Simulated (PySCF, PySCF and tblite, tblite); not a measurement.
# C₅H₆F₃N: a scan of pyramidal angle, part 3 of 4

PySCF and tblite. Atoms count from 0. The steps go on from the part before.

## (14) Couplings, coordinate held at 56.9: B3LYP/pcJ-1+6-31G*

What the job is given:

```
{"job": {"kind": "j", "xc": "B3LYP", "basis": {"default": "6-31G*", "H": "pcJ-1", "F": "pcJ-1", "N": "pcJ-1"}, "nuclei": ["H", "F", "N"], "every": 2, "pop": false}, "charge": 0, "multiplicity": 1}
C     -1.430718    -0.090463     2.262057
C     -1.306273    -0.106031     0.946218
C     -0.136930     0.429579     0.230123
N     -0.307244     1.115540    -1.065866
C      0.329129    -0.202987    -1.013359
C      1.808016    -0.248166    -1.304655
F      2.368969    -1.349475    -0.766330
F      2.481644     0.796722    -0.824182
F      2.060860    -0.310394    -2.620710
H     -0.664476     0.320187     2.897221
H     -2.299932    -0.491340     2.752646
H     -2.086831    -0.525073     0.321989
H      0.622698     0.881642     0.859930
H     -1.268771     0.850409    -1.297126
H     -0.176619    -1.069858    -1.427887
```

What it wrote:

```text
coarse grid: 13472 points
cycle   1  E = -548.2197276650  dE =  1.485e+00  |g| = 9.640e-01  |ddm| = 3.459e+00
cycle   2  E = -548.0329094037  dE =  1.868e-01  |g| = 1.491e+00  |ddm| = 1.441e+00
cycle   3  E = -548.3786092802  dE = -3.457e-01  |g| = 9.913e-02  |ddm| = 8.889e-01
cycle   4  E = -548.3803804162  dE = -1.771e-03  |g| = 4.881e-02  |ddm| = 1.238e-01
cycle   5  E = -548.3808946186  dE = -5.142e-04  |g| = 1.626e-02  |ddm| = 5.080e-02
cycle   6  E = -548.3809499964  dE = -5.538e-05  |g| = 4.739e-03  |ddm| = 1.622e-02
cycle   7  E = -548.3809552395  dE = -5.243e-06  |g| = 9.443e-04  |ddm| = 3.954e-03
final grid: 134080 points
cycle   8  E = -548.3759318868  dE = -1.468e-04  |g| = 7.885e-03  |ddm| = 2.444e-02
cycle   9  E = -548.3759247976  dE =  7.089e-06  |g| = 1.040e-02  |ddm| = 1.264e-02
cycle  10  E = -548.3759437396  dE = -1.894e-05  |g| = 1.013e-03  |ddm| = 7.008e-03
cycle  11  E = -548.3759439065  dE = -1.669e-07  |g| = 3.726e-04  |ddm| = 9.897e-04
cycle  12  E = -548.3759439352  dE = -2.871e-08  |g| = 9.433e-05  |ddm| = 3.491e-04
cycle  13  E = -548.3759439370  dE = -1.759e-09  |g| = 2.785e-05  |ddm| = 9.193e-05
cycle  14  E = -548.3759439371  dE = -1.669e-10  |g| = 7.276e-06  |ddm| = 2.663e-05
converged SCF energy = -548.3759439371

Indirect spin-spin couplings (Hz)
  i      j    bonds     total        FC       PSO       DSO        SD
  3 N    6 F    3      0.183    -0.218     0.743     0.140    -0.483
  3 N    7 F    3     -1.155    -1.180     0.046    -0.063     0.042
  3 N    8 F    3      2.411     1.553     0.762     0.010     0.086
  3 N   11 H    3     -0.913    -0.872    -0.052     0.011     0.001
  3 N   12 H    2     -8.662    -8.552    -0.215     0.050     0.056
  3 N   13 H    1    -50.685   -47.615    -2.620    -0.342    -0.107
  3 N   14 H    2      0.140     0.194    -0.226     0.124     0.049
  6 F    7 F    2     77.201    41.581   -17.356    -0.249    53.225
  6 F    8 F    2     85.197    50.217   -20.790    -0.291    56.061
  6 F   11 H    5     -0.199    -0.028     0.375    -0.474    -0.072
  6 F   12 H    4      1.036     0.469     0.622     0.126    -0.181
  6 F   13 H    4      2.635     2.619     1.333    -1.552     0.235
  6 F   14 H    3     -1.146    -1.505     0.534     0.232    -0.407
  7 F    8 F    2     70.352    44.689   -24.590    -0.280    50.533
  7 F   10 H    6     -0.217     0.002     0.500    -0.709    -0.009
  7 F   11 H    5      1.438     1.728     0.733    -0.991    -0.033
  7 F   12 H    4      1.833     1.693    -1.474     1.825    -0.211
  7 F   13 H    4     -0.496    -0.327     1.721    -1.718    -0.172
  7 F   14 H    3     14.812    16.071     0.702    -2.042     0.080
  8 F    9 H    6     -0.840    -0.587     0.600    -0.751    -0.102
  8 F   10 H    6     -0.319    -0.308     0.634    -0.795     0.150
  8 F   11 H    5      0.299     0.282     0.630    -0.674     0.061
  8 F   12 H    4     -2.698    -1.806     0.561    -1.292    -0.162
  8 F   13 H    4     -0.473     0.046     0.541    -0.873    -0.188
  8 F   14 H    3     -0.458    -1.036     0.671     0.218    -0.311
  9 H   10 H    2     -1.032    -0.276     2.828    -3.584         -
  9 H   11 H    3     15.969    17.607     1.604    -3.241         -
  9 H   13 H    5     -0.191     0.189     0.705    -1.085         -
  9 H   14 H    5     -0.232     0.123     0.584    -0.939         -
 10 H   11 H    3     11.379    11.910     0.076    -0.607         -
 10 H   12 H    4     -1.067    -0.422     0.865    -1.511         -
 11 H   12 H    3      8.440     9.440     1.686    -2.687         -
 11 H   14 H    4      0.182    -0.282    -1.045     1.509         -
 12 H   13 H    3      9.913    10.409     2.630    -3.125         -
 12 H   14 H    3      2.066     2.896     1.667    -2.496         -
 13 H   14 H    3     10.769    10.497    -0.713     0.986         -
```

It took 44 s on 1 thread of Intel Xeon 6975P-C, shared host; peak memory 1 GiB.

In short: HOMO -7.17 eV, LUMO -0.33 eV; dipole 3.65 D.

## (15) Couplings, coordinate held at -0.1: B3LYP/pcJ-1+6-31G*

What the job is given:

```
{"job": {"kind": "j", "xc": "B3LYP", "basis": {"default": "6-31G*", "H": "pcJ-1", "F": "pcJ-1", "N": "pcJ-1"}, "nuclei": ["H", "F", "N"], "every": 2, "pop": false}, "charge": 0, "multiplicity": 1}
C     -1.403680    -0.190784     2.312840
C     -1.339700    -0.167901     0.993270
C     -0.216104     0.425969     0.236784
N     -0.430415     0.926943    -1.059535
C      0.276163    -0.270936    -1.017351
C      1.765191    -0.261164    -1.310768
F      2.438350    -1.126884    -0.531908
F      2.323300     0.940597    -1.125286
F      2.028496    -0.619364    -2.580350
H     -0.621857     0.228095     2.924428
H     -2.235867    -0.630400     2.834226
H     -2.129756    -0.586909     0.385764
H      0.537901     0.917439     0.855515
H     -0.808354     1.630111    -1.642874
H     -0.184020    -1.203348    -1.349067
```

What it wrote:

```text
coarse grid: 13472 points
cycle   1  E = -548.1965351403  dE =  1.568e+00  |g| = 9.725e-01  |ddm| = 3.496e+00
cycle   2  E = -547.9994022972  dE =  1.971e-01  |g| = 1.515e+00  |ddm| = 1.399e+00
cycle   3  E = -548.3582587356  dE = -3.589e-01  |g| = 9.187e-02  |ddm| = 8.795e-01
cycle   4  E = -548.3598481150  dE = -1.589e-03  |g| = 4.556e-02  |ddm| = 1.248e-01
cycle   5  E = -548.3603183820  dE = -4.703e-04  |g| = 1.022e-02  |ddm| = 4.380e-02
cycle   6  E = -548.3603375774  dE = -1.920e-05  |g| = 4.028e-03  |ddm| = 1.054e-02
cycle   7  E = -548.3603413686  dE = -3.791e-06  |g| = 9.294e-04  |ddm| = 3.590e-03
final grid: 134080 points
cycle   8  E = -548.3558989608  dE = -1.454e-04  |g| = 7.807e-03  |ddm| = 2.176e-02
cycle   9  E = -548.3558918364  dE =  7.124e-06  |g| = 1.040e-02  |ddm| = 1.261e-02
cycle  10  E = -548.3559103472  dE = -1.851e-05  |g| = 9.086e-04  |ddm| = 6.868e-03
cycle  11  E = -548.3559104813  dE = -1.341e-07  |g| = 3.714e-04  |ddm| = 9.819e-04
cycle  12  E = -548.3559105115  dE = -3.020e-08  |g| = 8.542e-05  |ddm| = 3.752e-04
cycle  13  E = -548.3559105131  dE = -1.563e-09  |g| = 2.858e-05  |ddm| = 9.243e-05
cycle  14  E = -548.3559105133  dE = -1.968e-10  |g| = 8.009e-06  |ddm| = 2.947e-05
converged SCF energy = -548.3559105133

Indirect spin-spin couplings (Hz)
  i      j    bonds     total        FC       PSO       DSO        SD
  3 N    6 F    3     -3.292    -3.768     0.998     0.133    -0.655
  3 N    7 F    3      0.207    -0.247     0.508    -0.065     0.011
  3 N    8 F    3      1.271     0.462     0.589     0.043     0.177
  3 N    9 H    4      0.939     0.842    -0.030     0.091     0.036
  3 N   10 H    4      0.567     0.526    -0.058     0.118    -0.019
  3 N   11 H    3     -1.213    -1.180     0.039    -0.038    -0.034
  3 N   12 H    2     -1.389    -1.400    -0.101     0.083     0.029
  3 N   13 H    1   -142.359  -139.778    -1.454    -0.487    -0.640
  3 N   14 H    2     -1.040    -0.993    -0.170     0.104     0.019
  6 F    7 F    2     65.987    39.395   -24.607    -0.246    51.446
  6 F    8 F    2     82.317    49.076   -22.349    -0.294    55.884
  6 F   11 H    5     -0.282    -0.086     0.415    -0.551    -0.059
  6 F   12 H    4      0.454    -0.157     0.314     0.527    -0.231
  6 F   13 H    4      2.563     3.210     1.042    -1.834     0.144
  6 F   14 H    3     -2.652    -3.161     0.801    -0.050    -0.241
  7 F    8 F    2     68.789    39.871   -22.635    -0.265    51.818
  7 F   10 H    6     -0.212     0.014     0.524    -0.737    -0.013
  7 F   11 H    5      0.877     1.147     0.741    -0.984    -0.028
  7 F   12 H    4      1.075     0.721    -0.995     1.471    -0.122
  7 F   13 H    4     -0.393    -0.159     0.140    -0.383     0.009
  7 F   14 H    3     13.996    15.089     0.863    -1.995     0.039
  8 F    9 H    6     -0.916    -0.689     0.584    -0.731    -0.080
  8 F   10 H    6     -0.569    -0.551     0.613    -0.764     0.133
  8 F   11 H    5      0.376     0.340     0.623    -0.638     0.050
  8 F   12 H    4     -2.804    -1.872     0.487    -1.326    -0.092
  8 F   13 H    4      1.639     1.921     0.535    -0.651    -0.166
  8 F   14 H    3     -0.080    -0.447     0.405     0.406    -0.444
  9 H   10 H    2     -0.815    -0.075     2.817    -3.557         -
  9 H   11 H    3     16.561    18.208     1.604    -3.251         -
  9 H   13 H    5     -0.744    -0.493     0.920    -1.172         -
  9 H   14 H    5     -0.216     0.112     0.530    -0.858         -
 10 H   11 H    3     11.508    12.053     0.116    -0.661         -
 10 H   12 H    4     -1.266    -0.636     0.878    -1.508         -
 10 H   13 H    5     -0.893    -0.592     0.871    -1.172         -
 11 H   12 H    3      7.995     8.960     1.708    -2.673         -
 11 H   13 H    4      0.260     0.256     0.786    -0.782         -
 11 H   14 H    4      0.302    -0.140    -0.998     1.440         -
 12 H   13 H    3     -2.900    -2.661     2.183    -2.422         -
 12 H   14 H    3     -1.078    -0.347     1.627    -2.357         -
 13 H   14 H    3     -2.768    -2.528     2.114    -2.355         -
```

Run time: 44 s. Hardware: 1 thread of Intel Xeon 6975P-C, shared host; peak memory 1 GiB.

Key values: HOMO -6.65 eV, LUMO -0.04 eV; dipole 2.67 D.

## (16) Couplings, coordinate held at -56.8: B3LYP/pcJ-1+6-31G*

What the job is given:

```
{"job": {"kind": "j", "xc": "B3LYP", "basis": {"default": "6-31G*", "H": "pcJ-1", "F": "pcJ-1", "N": "pcJ-1"}, "nuclei": ["H", "F", "N"], "every": 2, "pop": false}, "charge": 0, "multiplicity": 1}
C     -1.413209    -0.149645     2.315147
C     -1.351379    -0.241353     0.998676
C     -0.288990     0.385581     0.190231
N     -0.653612     0.829156    -1.175162
C      0.231192    -0.319570    -0.991687
C      1.689531    -0.217801    -1.350075
F      2.436026    -1.075377    -0.635316
F      2.190144     1.008234    -1.121869
F      1.924840    -0.493596    -2.640587
H     -0.675778     0.394814     2.881105
H     -2.199708    -0.619131     2.878145
H     -2.095390    -0.781539     0.432253
H      0.399205     1.008678     0.754531
H      0.019709     1.587621    -1.311719
H     -0.189374    -1.283683    -1.258534
```

What it wrote:

```text
coarse grid: 13472 points
cycle   1  E = -548.2168474407  dE =  1.484e+00  |g| = 9.742e-01  |ddm| = 3.452e+00
cycle   2  E = -548.0166860100  dE =  2.002e-01  |g| = 1.522e+00  |ddm| = 1.456e+00
cycle   3  E = -548.3796660742  dE = -3.630e-01  |g| = 9.371e-02  |ddm| = 9.037e-01
cycle   4  E = -548.3811701788  dE = -1.504e-03  |g| = 4.948e-02  |ddm| = 1.171e-01
cycle   5  E = -548.3817121548  dE = -5.420e-04  |g| = 1.286e-02  |ddm| = 4.700e-02
cycle   6  E = -548.3817415019  dE = -2.935e-05  |g| = 4.513e-03  |ddm| = 1.135e-02
cycle   7  E = -548.3817457940  dE = -4.292e-06  |g| = 7.915e-04  |ddm| = 3.478e-03
final grid: 134080 points
cycle   8  E = -548.3770602618  dE = -1.521e-04  |g| = 7.366e-03  |ddm| = 2.542e-02
cycle   9  E = -548.3770539772  dE =  6.285e-06  |g| = 9.733e-03  |ddm| = 1.178e-02
cycle  10  E = -548.3770707571  dE = -1.678e-05  |g| = 9.825e-04  |ddm| = 6.552e-03
cycle  11  E = -548.3770709039  dE = -1.468e-07  |g| = 3.987e-04  |ddm| = 9.744e-04
cycle  12  E = -548.3770709360  dE = -3.206e-08  |g| = 1.199e-04  |ddm| = 3.885e-04
cycle  13  E = -548.3770709389  dE = -2.897e-09  |g| = 2.936e-05  |ddm| = 1.117e-04
cycle  14  E = -548.3770709391  dE = -1.933e-10  |g| = 8.951e-06  |ddm| = 2.959e-05
converged SCF energy = -548.3770709391

Indirect spin-spin couplings (Hz)
  i      j    bonds     total        FC       PSO       DSO        SD
  3 N    6 F    3      4.625     4.828     0.789     0.149    -1.140
  3 N    7 F    3      2.224     1.697     0.392    -0.018     0.153
  3 N    8 F    3      1.384     0.848     0.507     0.035    -0.007
  3 N    9 H    4      0.492     0.391    -0.016     0.091     0.026
  3 N   11 H    3     -1.112    -1.034    -0.010    -0.056    -0.012
  3 N   12 H    2      0.530     0.503    -0.164     0.110     0.081
  3 N   13 H    1    -51.347   -48.393    -2.463    -0.371    -0.119
  3 N   14 H    2     -7.760    -7.595    -0.295     0.068     0.062
  6 F    7 F    2     82.889    46.882   -16.233    -0.221    52.461
  6 F    8 F    2     78.395    50.358   -26.620    -0.320    54.977
  6 F   11 H    5     -0.250    -0.041     0.392    -0.523    -0.077
  6 F   12 H    4      0.925     0.276     0.556     0.251    -0.157
  6 F   13 H    4     -2.110    -0.694     0.005    -1.236    -0.186
  6 F   14 H    3     -2.312    -2.765     0.647     0.045    -0.239
  7 F    8 F    2     68.852    42.717   -25.211    -0.245    51.591
  7 F   10 H    6     -0.233     0.008     0.498    -0.728    -0.011
  7 F   11 H    5      1.286     1.623     0.701    -0.995    -0.043
  7 F   12 H    4      1.368     1.016    -1.098     1.610    -0.160
  7 F   13 H    4     -3.315    -3.007    -2.467     2.703    -0.544
  7 F   14 H    3     14.332    15.579     0.767    -2.032     0.019
  8 F    9 H    6     -0.825    -0.583     0.594    -0.750    -0.086
  8 F   10 H    6     -0.337    -0.305     0.626    -0.784     0.126
  8 F   11 H    5      0.257     0.239     0.617    -0.650     0.051
  8 F   12 H    4     -2.665    -1.696     0.527    -1.331    -0.164
  8 F   13 H    4      1.362     0.772     0.733     0.112    -0.255
  8 F   14 H    3      1.253     0.869     0.485     0.242    -0.342
  9 H   10 H    2     -0.756    -0.013     2.824    -3.566         -
  9 H   11 H    3     16.555    18.193     1.615    -3.253         -
  9 H   13 H    5     -0.250    -0.063     0.423    -0.610         -
  9 H   14 H    5     -0.226     0.119     0.560    -0.905         -
 10 H   11 H    3     11.559    12.100     0.129    -0.670         -
 10 H   12 H    4     -1.112    -0.470     0.871    -1.513         -
 10 H   13 H    5     -0.256     0.106     0.946    -1.308         -
 11 H   12 H    3      8.183     9.181     1.693    -2.691         -
 11 H   13 H    4     -0.536    -0.387     1.798    -1.947         -
 11 H   14 H    4      0.258    -0.249    -1.115     1.621         -
 12 H   13 H    3     10.758    10.441    -1.077     1.393         -
 12 H   14 H    3      2.100     2.926     1.674    -2.500         -
 13 H   14 H    3      9.418     9.882     2.567    -3.032         -
```

It took 46 s on 1 thread of Intel Xeon 6975P-C, shared host; peak memory 1 GiB.

Key values: HOMO -7.20 eV, LUMO -0.07 eV; dipole 1.69 D.

## (17) Couplings, coordinate held at 37.6: B3LYP/pcJ-1+6-31G*

What the job is given:

```
{"job": {"kind": "j", "xc": "B3LYP", "basis": {"default": "6-31G*", "H": "pcJ-1", "F": "pcJ-1", "N": "pcJ-1"}, "nuclei": ["H", "F", "N"], "every": 2, "pop": false}, "charge": 0, "multiplicity": 1}
C     -1.404759    -0.165449     2.289454
C     -1.325626    -0.129934     0.970545
C     -0.186833     0.460610     0.240723
N     -0.326650     1.011900    -1.061607
C      0.314448    -0.241206    -1.004426
C      1.793930    -0.263939    -1.305022
F      2.408963    -1.262322    -0.643166
F      2.423236     0.863018    -0.969597
F      2.039888    -0.477449    -2.609142
H     -0.620974     0.232174     2.911866
H     -2.251585    -0.592927     2.796221
H     -2.119913    -0.531822     0.354687
H      0.549730     0.963708     0.861162
H     -1.124924     1.321178    -1.583109
H     -0.173888    -1.162489    -1.323425
```

What it wrote:

```text
coarse grid: 13472 points
cycle   1  E = -548.2107344511  dE =  1.537e+00  |g| = 9.688e-01  |ddm| = 3.481e+00
cycle   2  E = -548.0209990179  dE =  1.897e-01  |g| = 1.499e+00  |ddm| = 1.447e+00
cycle   3  E = -548.3714846045  dE = -3.505e-01  |g| = 9.769e-02  |ddm| = 8.896e-01
cycle   4  E = -548.3732526821  dE = -1.768e-03  |g| = 4.671e-02  |ddm| = 1.289e-01
cycle   5  E = -548.3737290980  dE = -4.764e-04  |g| = 1.398e-02  |ddm| = 4.771e-02
cycle   6  E = -548.3737705627  dE = -4.146e-05  |g| = 4.887e-03  |ddm| = 1.540e-02
cycle   7  E = -548.3737765967  dE = -6.034e-06  |g| = 8.650e-04  |ddm| = 4.241e-03
final grid: 134080 points
cycle   8  E = -548.3695580980  dE = -1.468e-04  |g| = 8.096e-03  |ddm| = 2.312e-02
cycle   9  E = -548.3695502025  dE =  7.895e-06  |g| = 1.090e-02  |ddm| = 1.306e-02
cycle  10  E = -548.3695701055  dE = -1.990e-05  |g| = 9.232e-04  |ddm| = 7.180e-03
cycle  11  E = -548.3695702489  dE = -1.433e-07  |g| = 3.714e-04  |ddm| = 9.828e-04
cycle  12  E = -548.3695702800  dE = -3.108e-08  |g| = 7.584e-05  |ddm| = 3.581e-04
cycle  13  E = -548.3695702813  dE = -1.298e-09  |g| = 2.669e-05  |ddm| = 8.627e-05
cycle  14  E = -548.3695702814  dE = -1.625e-10  |g| = 8.103e-06  |ddm| = 2.699e-05
converged SCF energy = -548.3695702814

Indirect spin-spin couplings (Hz)
  i      j    bonds     total        FC       PSO       DSO        SD
  3 N    6 F    3     -5.195    -5.447     0.456     0.136    -0.341
  3 N    7 F    3     -1.417    -1.689     0.335    -0.072     0.010
  3 N    8 F    3      2.329     1.255     0.833     0.023     0.218
  3 N    9 H    4      0.437     0.323    -0.036     0.090     0.060
  3 N   10 H    4      0.274     0.274    -0.077     0.121    -0.044
  3 N   11 H    3     -1.157    -1.148     0.010    -0.012    -0.006
  3 N   12 H    2     -9.089    -9.079    -0.137     0.053     0.074
  3 N   13 H    1    -99.556   -96.865    -1.825    -0.426    -0.440
  3 N   14 H    2      0.504     0.562    -0.155     0.125    -0.027
  6 F    7 F    2     69.432    39.450   -21.799    -0.251    52.032
  6 F    8 F    2     86.356    49.979   -19.471    -0.290    56.137
  6 F   11 H    5     -0.238    -0.060     0.400    -0.518    -0.060
  6 F   12 H    4      0.749     0.223     0.489     0.228    -0.191
  6 F   13 H    4      6.286     6.226     1.554    -1.828     0.334
  6 F   14 H    3     -2.331    -2.690     0.571     0.166    -0.379
  7 F    8 F    2     71.152    45.482   -25.077    -0.273    51.020
  7 F   10 H    6     -0.200     0.021     0.514    -0.722    -0.013
  7 F   11 H    5      0.979     1.252     0.737    -0.985    -0.025
  7 F   12 H    4      0.948     0.694    -1.198     1.600    -0.148
  7 F   13 H    4     -0.388    -0.251     1.273    -1.340    -0.070
  7 F   14 H    3     13.440    14.621     0.791    -2.031     0.060
  8 F    9 H    6     -1.057    -0.796     0.593    -0.740    -0.114
  8 F   10 H    6     -0.625    -0.642     0.623    -0.777     0.171
  8 F   11 H    5      0.424     0.393     0.614    -0.648     0.065
  8 F   12 H    4     -2.831    -1.882     0.511    -1.307    -0.153
  8 F   13 H    4     -0.193     0.375     0.399    -0.765    -0.202
  8 F   14 H    3     -0.943    -1.554     0.686     0.231    -0.306
  9 H   10 H    2     -0.813    -0.066     2.827    -3.575         -
  9 H   11 H    3     16.308    17.950     1.608    -3.251         -
  9 H   13 H    5     -0.325    -0.025     0.884    -1.184         -
  9 H   14 H    5     -0.214     0.113     0.517    -0.844         -
 10 H   11 H    3     11.490    12.031     0.100    -0.641         -
 10 H   12 H    4     -1.291    -0.650     0.878    -1.518         -
 10 H   13 H    5     -0.348    -0.058     0.655    -0.944         -
 11 H   12 H    3      8.625     9.608     1.704    -2.686         -
 11 H   14 H    4      0.298    -0.168    -1.040     1.505         -
 12 H   13 H    3      3.574     3.857     2.759    -3.042         -
 12 H   14 H    3     -0.357     0.392     1.646    -2.395         -
 13 H   14 H    3      6.501     6.635     0.989    -1.123         -
```

It took 44 s on 1 thread of Intel Xeon 6975P-C, shared host; peak memory 1 GiB.

Key values: HOMO -6.76 eV, LUMO -0.16 eV; dipole 3.41 D.

(Continued in part 4 of 4.)
